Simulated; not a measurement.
# LiCNO: the cost of one run

Computed with the Python package of the program. Level of theory: DFT PBEsol+D4, plane waves, PAW.

## Step 1: The system

It takes space group R3m (No. 160, trigonal). The conventional cell has a = 3.288 Å, b = 3.288 Å, c = 14.286 Å, α = 90.00°, β = 90.00°, γ = 120.00°. Li (site symmetry 3m) has 3 N at 2.18 Å and 3 O at 2.28 Å as nearest neighbours. Around C (site symmetry 3m) lie 1 N at 1.19 Å and 1 O at 1.23 Å. N (site symmetry 3m) has 1 C at 1.19 Å as nearest neighbours. Around O (site symmetry 3m) lie 1 C at 1.23 Å.

The script holds or builds the structure itself.

## Step 2: The code

Input file ecut_licno.py:

```python
'''Convergence of LiCNO with the plane-wave cutoff.'''

from dataclasses import dataclass

import dft as az
import pandas as pd


@dataclass(frozen=True)
class RunConfig:
    functional: str = 'pbesol'
    vdw: str = 'd4'
    filling: str = 'Fixed'


settings = RunConfig()


def main() -> None:
    lattice = az.Lattice.of(
        (1.64398818, 0.94915702, 4.76205393),
        (-1.64398818, 0.94915702, 4.76205393),
        (0.0, -1.89831404, 4.76205393),
    )
    sites = [
        ('Li', (0.005259, 0.005259, 0.005259)),
        ('C', (0.497462, 0.497462, 0.497462)),
        ('N', (0.41396, 0.41396, 0.41396)),
        ('O', (0.583319, 0.583319, 0.583319)),
    ]
    xtal = az.Crystal(lattice=lattice)
    for symbol, position in sites:
        xtal = xtal.atom(symbol, position)

    model = (
        xtal.calculation()
        .functional(settings.functional, dispersion=settings.vdw)
        .kpoints(8, center='gamma')
        .occupations(settings.filling)
        .forces()
        .stress()
    )

    rows = []
    for value in [250, 350, 450, 550, 650]:
        r = model.basis(value).run(threads=1, pin='off').report
        rows.append((value, r['free_energy_ev'] / len(r['lattice']['sites']), r['n_iterations'], sum(r['stress_gpa'][i][i] for i in range(3)) / 3, max(abs(f) for row in r['forces_ev_ang'] for f in row), r['n_pw']))

    table = pd.DataFrame(rows, columns=['cutoff (eV)', 'F/atom (eV)', 'iterations', 'P (GPa)', 'max component (eV/A)', 'plane waves'])
    print(table.round(5).to_string(index=False))

    # differences from the last row
    for row in rows[:-1]:
        shift = 1000 * (row[1] - rows[-1][1])
        print(f'{row[0]}: {shift:+.2f} meV/atom' + ('  (within 2 meV)' if abs(shift) < 2 else ''))


if __name__ == '__main__':
    main()
```

## Step 3: What the engine is handed

The package turns the script's settings into the engine's input (first run):

```yaml
crystal:
  lattice:
    - [1.64398818, 0.94915702, 4.76205393]
    - [-1.64398818, 0.94915702, 4.76205393]
    - [0.0, -1.89831404, 4.76205393]
  atoms:
    - { symbol: Li, position: [0.005259, 0.005259, 0.005259] }
    - { symbol: C, position: [0.497462, 0.497462, 0.497462] }
    - { symbol: "N", position: [0.41396, 0.41396, 0.41396] }
    - { symbol: O, position: [0.583319, 0.583319, 0.583319] }
basis:
  ecutwfc: 250.0
kpoints:
  mp_grid:
    grid: [8, 8, 8]
    shift: [0.0, 0.0, 0.0]
hamiltonian:
  xc: pbesol
  dispersion: d4
scf:
  occupations:
    method: fixed
output:
  forces: true
  stress: true
```

## Step 4: Running it

Launch:

```
python ecut_licno.py
```

What time and memory should one allow on 1 thread of Arm Neoverse V1, shared host?

About 24 s, with a peak of 0.52 GiB.
